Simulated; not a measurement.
I need vertical spin-state energies of CH5AlN2, SMILES N=[CH][AlH][NH2]. Use the Python package of the program (0.2.0). Use (for the species named): MP2, pcseg-2 basis, multiplicity 1.

```xyz
9

N     0.0339    1.7211   -1.4485
C    -0.4247    0.9212   -0.5848
Al    0.7524   -0.4943    0.0294
N     0.2538   -1.7405    1.3463
H    -0.6361    2.5070   -1.8138
H    -1.4284    1.0043   -0.1852
H     2.2953   -0.5974   -0.5346
H    -0.6367   -2.1878    0.9508
H    -0.1208   -1.1799    2.2232
```

Script `run_spin.py`:
```python
# -*- coding: utf-8 -*-
"""Gap between spin states of CH5AlN2 at one geometry."""

import dft as az

BASIS = "pcseg-2"
LEVEL = "MP2"

GEOMETRY = """
N     0.03390    1.72110   -1.44850
C    -0.42470    0.92120   -0.58480
Al    0.75240   -0.49430    0.02940
N     0.25380   -1.74050    1.34630
H    -0.63610    2.50700   -1.81380
H    -1.42840    1.00430   -0.18520
H     2.29530   -0.59740   -0.53460
H    -0.63670   -2.18780    0.95080
H    -0.12080   -1.17990    2.22320
"""

geometry = az.Crystal.molecule()
for line in GEOMETRY.strip().splitlines():
    symbol, *xyz = line.split()
    geometry = geometry.atom(symbol, [float(v) for v in xyz])

job = (
    geometry.calculation()
    .basis(gaussian=BASIS)
    .correlation(LEVEL)
)
found = {}
for unpaired in [0, 2]:
    report = job.spin("collinear", total=unpaired).run().report
    s = unpaired / 2
    found[unpaired] = report["free_energy_ev"]
    print(f"2S+1 = {unpaired + 1}: E = {found[unpaired]:.5f} eV, <S^2> = {abs(report['mean_field']['state']['spin_squared']):.3f} (pure state {s * (s + 1):.2f})")
lowest = min(found, key=found.get)
for unpaired, e in found.items():
    print(f"multiplicity {unpaired + 1}: {23.060548 * (e - found[lowest]):.1f} kcal/mol above the lowest")
```

```console
$ python run_spin.py
2S+1 = 1: E = -10674.21348 eV, <S^2> = 0.003 (pure state 0.00)
2S+1 = 3: E = -10670.85037 eV, <S^2> = 2.026 (pure state 2.00)
multiplicity 1: 0.0 kcal/mol above the lowest
multiplicity 3: 77.6 kcal/mol above the lowest
```

In order: multiplicity 1 (+0.00 eV) and multiplicity 3 (+3.36 eV), all at the one geometry.

What to keep in mind:
- Total energies depend on the basis set; only differences at equal settings carry meaning.
- The geometry is a force-field or estimated start, not a minimum of this method, and the basis set is short of its limit. All parts are taken at fixed geometry, without zero-point energy.
- S² is that of the Hartree-Fock reference.
- Run time: 45 s on 1 thread of Arm Neoverse V1, with other jobs on the host, peak memory 0.46 GiB.

(A comment or docstring line of the script was reworded after the run, the code is as it ran; lines on the test bed's own set-up are left out of the output.)
